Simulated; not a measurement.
**C2H7B (built from SMILES CBC): search for a transition state**

Is there a first-order saddle for this 1,2-elimination, which should form H2–H4 and break B1–H2, C3–H4, and which two structures does it connect?

Method: PBE0-D4, def2-SVP first, then def2-TZVP; program: unnamed code, Gaussian basis.

114 further runs of the same task are left out: 114 set aside as unsound or not needed.

### Step 1. The starting structure

The guess: 10 atoms, charge 0, spin multiplicity 1.

Atoms are counted from 1 here; the program's logs count them from 0.

Bond lengths: B1–C3 1.407 Å, B1–C5 1.577 Å, C3–H6 1.080 Å, C3–H7 1.080 Å, C5–H8 1.090 Å, C5–H9 1.088 Å, C5–H10 1.090 Å. Angles: C3–B1–C5 142.2°, B1–C3–H6 123.2°, B1–C3–H7 125.3°, H6–C3–H7 111.5°, B1–C5–H8 113.0°, B1–C5–H9 110.4°, B1–C5–H10 112.7°, H8–C5–H9 106.8°, H8–C5–H10 106.8°, H9–C5–H10 106.7°.

Geometry (Å):

```xyz
10
C2H7B
B    -0.0259    0.0429   -0.2231
H     1.0869   -0.3265   -1.2090
C    -1.1727    0.3629   -0.9725
H     1.3338    0.5059   -1.1087
C     0.4481   -0.3231    1.2360
H    -2.1677    0.3822   -0.5522
H    -1.1831    0.6040   -2.0250
H     0.9482   -1.2902    1.2923
H    -0.4045   -0.3707    1.9101
H     1.1369    0.4125    1.6522
```

Distances that are to change: H2–H4 0.87 Å, B1–H2 1.53 Å, C3–H4 2.51 Å.

### Step 2. Constrained relaxation of the guess

Contents of hold/in.yaml:

```yaml
crystal:
  periodic: [false, false, false]
  atoms:
    - {symbol: B, position_ang: [-0.025900, 0.042900, -0.223100]}
    - {symbol: H, position_ang: [1.086900, -0.326500, -1.209000]}
    - {symbol: C, position_ang: [-1.172700, 0.362900, -0.972500]}
    - {symbol: H, position_ang: [1.333800, 0.505900, -1.108700]}
    - {symbol: C, position_ang: [0.448100, -0.323100, 1.236000]}
    - {symbol: H, position_ang: [-2.167700, 0.382200, -0.552200]}
    - {symbol: H, position_ang: [-1.183100, 0.604000, -2.025000]}
    - {symbol: H, position_ang: [0.948200, -1.290200, 1.292300]}
    - {symbol: H, position_ang: [-0.404500, -0.370700, 1.910100]}
    - {symbol: H, position_ang: [1.136900, 0.412500, 1.652200]}
basis:
  gaussian: {orbitals: def2-SVP}
hamiltonian: {xc: pbe0, dispersion: d4}
relax: {f_tol: 0.04, max_steps: 150, escape_saddle: false, constraints: [{distance: [1, 3]}, {distance: [0, 1]}, {distance: [2, 3]}]}
```

Command:

```sh
> dft run in.yaml --threads 2 --pin off --events-out ev --progress --plain --max-ram 4352MiB
```

The runs that follow: Force constants to start from; Saddle search in the small basis; Saddle search in triple zeta; Checking the order of the point; Relaxing after a step of 0.30 Å one way along the mode; Relaxing after a step of 0.30 Å the other way along the mode.

Before running it: what results should come out? Wanted: imaginary mode; barrier from the start side; barrier from the end side; energy of the step; pairs that change; zero-point energy at the saddle.

**Answer**, as computed:

| quantity | value |
| --- | --- |
| imaginary mode | 369i cm⁻¹ |
| barrier from the start side | 2.6 kcal/mol |
| barrier from the end side | 2.1 kcal/mol |
| energy of the step | +0.6 kcal/mol |
| pairs that change | B1–H2 broken, B1–H4 broken |
| zero-point energy at the saddle | 2.114 eV |

The point has a single imaginary mode (369i cm⁻¹), as a transition state must. The two relaxations don't end on the planned structures: the search found another step. At PBE0-D4/def2-TZVP the electronic barrier is 2.6 kcal/mol, about 4 kT at 298 K, and the step runs 0.6 kcal/mol uphill. A step off the saddle overshot and began above it in energy, so the link to its end is likely but not proven. Lower complexes than these ends may exist.

Time and hardware: 122 of the runs behind this (inputs of 2 to 10 atoms) took 0.1 to 66 s of wall time each (median 1.7 s), on 2 threads of Arm Neoverse V2. For example: PBE0-D4/def2-SVP (5 runs, 10 atoms), 0.65 to 41 s each; PBE0-D4/def2-TZVPP (5 runs, 2 to 10 atoms), 0.1 to 1.8 s each; PBE0-D4/def2-TZVP relaxation (2 runs, 2 to 8 atoms), 0.15 to 11 s each; PBE0-D4/def2-TZVP (2 runs, 10 atoms), 20 to 22 s each; PBE0-D4/def2-TZVP vibrational analysis (5 runs, 2 to 10 atoms), 0.25 to 66 s each. Each time covers all that its run computed. The hosts were shared, and the program was a development build.
